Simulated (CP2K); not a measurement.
**C2H2STe (SMILES SC#C[TeH]) at GFN1-xTB**

Aim: the energy difference between two shapes of C2H2STe at GFN1-xTB, from 2 runs. 

The results are computed with CP2K 2026.2.

2 further runs of the same task are left out: 2 set aside as unsound or not needed.

### Step 1. The system as given

C2H2STe: 6 atoms, total charge 0, spin state singlet. SMILES: `SC#C[TeH]`. The shape comes from GFN2-xTB, which is rough for such elements, and wasn't checked as a minimum.

Bond lengths: S1–C2 1.700 Å, C2–C3 1.205 Å, C3–Te4 2.045 Å, S1–H5 1.337 Å, Te4–H6 1.646 Å. Angles: S1–C2–C3 177.4°, C2–C3–Te4 176.4°, C2–S1–H5 95.2°, C3–Te4–H6 89.9°.

### Step 2. Energy and forces at GFN1-xTB

Contents of calc.inp:

```
&GLOBAL
    PROJECT calc
    RUN_TYPE ENERGY_FORCE
    PRINT_LEVEL MEDIUM
&END GLOBAL

&FORCE_EVAL
    METHOD QUICKSTEP
    &DFT
        CHARGE 0
        MULTIPLICITY 1
        &QS
            METHOD XTB
            EPS_DEFAULT 1.0E-10
            &XTB
                GFN_TYPE 1
                CHECK_ATOMIC_CHARGES F
            &END XTB
        &END QS
        &POISSON
            PERIODIC NONE
            POISSON_SOLVER ANALYTIC
        &END POISSON
        ! SCF settings
        &SCF
            SCF_GUESS ATOMIC
            EPS_SCF 1.0E-07
            MAX_SCF 80
            &DIAGONALIZATION
                ALGORITHM STANDARD
            &END DIAGONALIZATION
            &MIXING
                METHOD BROYDEN_MIXING
                ALPHA 0.4
                NBUFFER 8
            &END MIXING
        &END SCF
        &PRINT
            &MOMENTS
                PERIODIC F
                REFERENCE COM
                MAX_MOMENT 1
            &END MOMENTS
            &MO ON
                ENERGIES T
                OCCUPATION_NUMBERS T
                NDIGITS 6
                &EACH
                    QS_SCF 0
                &END EACH
                ADD_LAST NUMERIC
            &END MO
            &HIRSHFELD OFF
            &END HIRSHFELD
        &END PRINT
    &END DFT
    &SUBSYS
        &CELL
            ABC [angstrom] 13.3 10.2 10
            PERIODIC NONE
        &END CELL
        &COORD
            S      2.414260     0.064610    -0.427930
            C      0.797820    -0.201050     0.024670
            C     -0.336140    -0.442180     0.352950
            Te    -2.214170    -0.944020     0.988760
            H      2.178710     1.227150    -1.044160
            H     -2.840490     0.295490     0.105710
        &END COORD
        &TOPOLOGY
            &CENTER_COORDINATES
            &END CENTER_COORDINATES
        &END TOPOLOGY
    &END SUBSYS
    ! extra output
    &PRINT
        &FORCES ON
        &END FORCES
    &END PRINT
&END FORCE_EVAL
```

On the command line:

```console
OMP_NUM_THREADS=1 cp2k.psmp calc.inp > calc.out
```

Output:

```text
CP2K| version string:                                       CP2K version 2026.2
[...]
 GLOBAL| Method name                                                        CP2K
[...]
 GLOBAL| Run type                                                   ENERGY_FORCE
[...]
                             - Atoms:                                          6
[...]
                             - Spherical basis functions:                     30
[...]
 Number of electrons:                                                         22
[...]
     1 NoMix/Diag. 0.40E+00    0.0     0.20404619       -12.6822319529 -1.27E+01
[...]
    36 Broy./Diag. 0.40E+00    0.0     0.00000006       -12.6923784326  6.06E-08
  *** SCF run converged in    36 steps ***
[...]
 TB_DIPOLE| Moment [Debye]         -0.95840665       0.88935375      -0.39380366
 TB_DIPOLE| Derivative [a.u.]       0.00000000       0.00000000       0.00000000
[...]
 ENERGY| Total FORCE_EVAL ( QS ) energy [hartree]            -12.692378441078299
 FORCES| Atomic forces [hartree/bohr]
 FORCES|   Atom     x               y               z               |f|
 FORCES|      1 -2.20929255E-03  3.58790185E-03 -1.81316975E-03   4.58711214E-03
 FORCES|      2  5.93209114E-03  1.87962247E-04 -1.44967165E-03   6.10954851E-03
 FORCES|      3 -3.50505348E-03 -2.25415715E-03  2.18554696E-03   4.70566041E-03
 FORCES|      4  5.51398258E-04 -6.79495612E-04  8.82802203E-04   1.24301812E-03
 FORCES|      5  1.57688198E-03 -2.49657787E-03  1.45066166E-03   3.28996613E-03
 FORCES|      6 -2.34602535E-03  1.65436655E-03 -1.25616943E-03   3.13348452E-03
 FORCES| Sum     6.16260515E-16  1.73472348E-17  8.30498864E-17
 FORCES| Total atomic force                                       6.22073334E-16
[...]
```

It took 1.2 s on 1 thread of AMD EPYC 7R43 (Zen 3), shared host; peak memory 0.19 GiB.

### Step 3. The distorted shape, same level

Contents of mol.inp:

```
&GLOBAL
  PROJECT mol
  RUN_TYPE ENERGY_FORCE
  PRINT_LEVEL MEDIUM
&END GLOBAL

&FORCE_EVAL
  METHOD QS
  &DFT
    &QS
      METHOD XTB
      EPS_DEFAULT 1.0E-10
      &XTB
        GFN_TYPE 1
        CHECK_ATOMIC_CHARGES F
      &END XTB
    &END QS
    &POISSON
      PERIODIC NONE
      POISSON_SOLVER ANALYTIC
    &END POISSON
    &SCF
      SCF_GUESS ATOMIC
      EPS_SCF 1.0E-07
      MAX_SCF 80
      &DIAGONALIZATION
        ALGORITHM STANDARD
      &END DIAGONALIZATION
      &MIXING
        METHOD BROYDEN_MIXING
        ALPHA 0.4
        NBUFFER 8
      &END MIXING
    &END SCF
    &PRINT
      &MOMENTS
        PERIODIC F
        REFERENCE COM
        MAX_MOMENT 1
      &END MOMENTS
      &MO ON
        ENERGIES T
        OCCUPATION_NUMBERS T
        NDIGITS 6
        &EACH
          QS_SCF 0
        &END EACH
        ADD_LAST NUMERIC
      &END MO
      &HIRSHFELD OFF
      &END HIRSHFELD
    &END PRINT
  &END DFT
  # structure
  &SUBSYS
    &CELL
      ABC 13.3 10.1 10
      PERIODIC NONE
    &END CELL
    &COORD
      S      2.410924     0.060686    -0.448162
      C      0.780046    -0.204325     0.020616
      C     -0.327259    -0.423403     0.376857
      Te    -2.222928    -0.948052     0.990441
      H      2.166956     1.187451    -1.055210
      H     -2.843562     0.277856     0.109057
    &END COORD
    &TOPOLOGY
      &CENTER_COORDINATES
      &END CENTER_COORDINATES
    &END TOPOLOGY
  &END SUBSYS
  # extra output
  &PRINT
    &FORCES ON
    &END FORCES
  &END PRINT
&END FORCE_EVAL
```

On the command line:

```console
OMP_NUM_THREADS=1 cp2k.psmp mol.inp > mol.out
```

Output:

```text
CP2K| version string:                                       CP2K version 2026.2
[...]
 GLOBAL| Method name                                                        CP2K
[...]
 GLOBAL| Run type                                                   ENERGY_FORCE
[...]
                             - Atoms:                                          6
[...]
                             - Spherical basis functions:                     30
[...]
 Number of electrons:                                                         22
[...]
     1 NoMix/Diag. 0.40E+00    0.0     0.19235526       -12.6805428557 -1.27E+01
[...]
    37 Broy./Diag. 0.40E+00    0.0     0.00000009       -12.6905470591  1.53E-08
  *** SCF run converged in    37 steps ***
[...]
 TB_DIPOLE| Moment [Debye]         -1.03103629       0.90184134      -0.42342299
 TB_DIPOLE| Derivative [a.u.]       0.00000000       0.00000000       0.00000000
[...]
 ENERGY| Total FORCE_EVAL ( QS ) energy [hartree]            -12.690547065468891
 FORCES| Atomic forces [hartree/bohr]
 FORCES|   Atom     x               y               z               |f|
 FORCES|      1 -7.19434433E-03 -1.19774665E-02  8.24047553E-03   1.62210891E-02
 FORCES|      2  5.70539784E-02  9.98325232E-03 -1.70131452E-02   6.03677802E-02
 FORCES|      3 -5.16376717E-02 -1.25728170E-02  1.69184368E-02   5.57741730E-02
 FORCES|      4  7.08562277E-03 -2.76873425E-03  2.19543391E-03   7.91781974E-03
 FORCES|      5 -1.26209742E-03  1.20834890E-02 -6.53346607E-03   1.37945560E-02
 FORCES|      6 -4.04548769E-03  5.25227649E-03 -3.80773496E-03   7.64534005E-03
 FORCES| Sum     4.21537805E-16  1.30104261E-17  3.03576608E-18
 FORCES| Total atomic force                                       4.21749461E-16
[...]
```

Run time: 1.2 s. Hardware: 1 thread of AMD EPYC 7R43 (Zen 3), shared host; peak memory 0.19 GiB.

### Step 4. Results

Level: GFN1-xTB.

| quantity | value |
| --- | --- |
| first shape: total energy | -12.69238 Eh |
| first shape: dipole moment (from atomic charges alone) | 1.37 D |
| first shape: HOMO energy | -9.88 eV |
| first shape: dispersion energy | -6.09 kJ/mol |
| first shape: largest force on an atom | 0.314 eV/Å |
| distorted shape: total energy | -12.69055 Eh |
| distorted shape: dipole moment (from atomic charges alone) | 1.43 D |
| distorted shape: HOMO energy | -9.92 eV |
| distorted shape: dispersion energy | -6.09 kJ/mol |
| distorted shape: largest force on an atom | 3.104 eV/Å |
| energy change with the atoms displaced | 0.050 eV |

What this shows: With the atoms displaced the energy rises by 0.05 eV (1.1 kcal/mol). The first shape isn't relaxed at this level, so the change isn't measured from a minimum. The largest force (first shape) is 0.31 eV/Å: the shape isn't a stationary point for this species at this level. The dipole (first shape) comes from point charges on the atoms alone, without atomic dipoles, so it is partial. The dipole (distorted shape) comes from point charges on the atoms alone, without atomic dipoles, so it is partial.
